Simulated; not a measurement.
# BIr6: a trial structure relaxed, part 4 of 4

Aim: relax a trial structure of BIr6 and see where it ends.

DFT PBE, scalar-relativistic, plane waves, PAW. Earlier steps stand in the parts before.

**6. What came out**

What follows sums up all 4 parts. Changes of volume or cell count from the first structure of part 1.

```
                              quantity                                                                      value
symmetry at the end (tolerance 0.05 Å)                                                space group Pm-3m (No. 221)
                     conventional cell  a = 5.939 Å, b = 5.939 Å, c = 5.939 Å, α = 90.00°, β = 90.00°, γ = 90.00°
                                volume                                                              29.93 Å³/atom
              energy over the elements                                                              +2.16 eV/atom
                       gap on the mesh                                                               none (metal)
```

**Reading.** The space group Pm-3m (No. 221) is kept, and the volume per atom grows by 135.3 % from the first guess. The formation energy is positive, so the separate elements lie lower. No finished test with a distortion of lower symmetry is shown, so the end may be a saddle point. The runs treat Ir without spin-orbit coupling. Where forces pass 15 eV/Å atoms stand far too close, the PAW spheres overlap strongly and those numbers are rough. Other magnetic orders were not searched.

Wall times with 7 atoms in the input, where recorded: PBE single point (2 runs), 4.3 to 33 s each; PBE cell relaxation (2 runs), 74 to 78 s each. They ran on one thread of Intel Xeon Platinum 8488C (Sapphire Rapids). Launch command: `dft run input.yaml --threads 1 --pin off --max-ram 2048MiB --backend cpu --events-out ev --progress --plain --runs-dir out`. Each time covers all that its run computed. The hosts were shared with other jobs. The program was a development build.
